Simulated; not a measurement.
# GePH₂+ (triplet): trial inputs and their diagnosis

2 inputs are run for GePH₂+ (triplet) as typed; the log has to tell whether the result can be used and what must change.

Program: an electronic-structure code, Gaussian basis. Level of theory: the settings change from run to run. These are calculated values, not measurements.

19 further runs of the same task are left out: 8 that didn't finish, 11 set aside as unsound or not needed.

**1. The system**

The geometry is a PBE0/def2-TZVP stationary point (not a proven minimum) of the parent state, kept for this charge and spin. No spin-orbit coupling is included. 

4 atoms, charge 1, spin multiplicity 3.

Atoms are counted from 1 here; the program's logs count them from 0.

Bond lengths: Ge1–P2 2.136 Å, Ge1–H3 1.563 Å, P2–H4 1.422 Å. Angles: P2–Ge1–H3 116.8°, Ge1–P2–H4 95.7°.

**2. Try 1**

in.yaml reads:

```yaml
crystal:
  periodic: [false, false, false]
  atoms:
    - {symbol: Ge, position_ang: [0.000000, -0.056222, 0.638924]}
    - {symbol: P, position_ang: [0.000000, 0.131641, -1.488929]}
    - {symbol: H, position_ang: [0.000000, 1.272055, 1.463066]}
    - {symbol: H, position_ang: [0.000000, -1.265559, -1.754446]}
basis:
  gaussian: {orbitals: cc-pVDZ}
total_charge: 1
magnetization: {spin_polarized: false, initial_magnetization: 2}
correlation: {method: sc_nevpt2, electrons: outside_noble_gas}
accuracy: high
```

The run is started by

```bash
$ dft run in.yaml --threads 1 --pin off --events-out ev --progress --plain --max-ram 2393MiB
```

Standard output:

```text
Error: this correlation method needs an active space: name one as the reference
```

Run time: 0.03 s. Hardware: 1 thread of Intel Xeon 6975P-C, shared host.

Diagnosis: The run was refused. This method needs an active space and has none. To mend it, add an active_space block.

**3. Try 2**

in.yaml reads:

```yaml
crystal:
  periodic: [false, false, false]
  atoms:
    - {symbol: Ge, position_ang: [0.000000, -0.056222, 0.638924]}
    - {symbol: P, position_ang: [0.000000, 0.131641, -1.488929]}
    - {symbol: H, position_ang: [0.000000, 1.272055, 1.463066]}
    - {symbol: H, position_ang: [0.000000, -1.265559, -1.754446]}
basis:
  gaussian: {orbitals: cc-pVDZ}
total_charge: 1
magnetization: {spin_polarized: false, initial_magnetization: 2}
correlation: {method: fic_mrcisd_q, electrons: valence}
```

Launched as before.

Standard output:

```text
Error: this correlation method needs an active space: name one as the reference
```

Wall time 0.03 s (1 thread of Intel Xeon 6975P-C, shared host).

Diagnosis: The run was refused. This method needs an active space and has none. Fix: add an active_space block.

**4. Summary**

```
try                   level    ended                                           cause    time
  1     'sc_nevpt2'/cc-pVDZ  refused  this method needs an active space and has none  0.03 s
  2  'fic_mrcisd_q'/cc-pVDZ  refused  this method needs an active space and has none  0.03 s
```

2 refused.
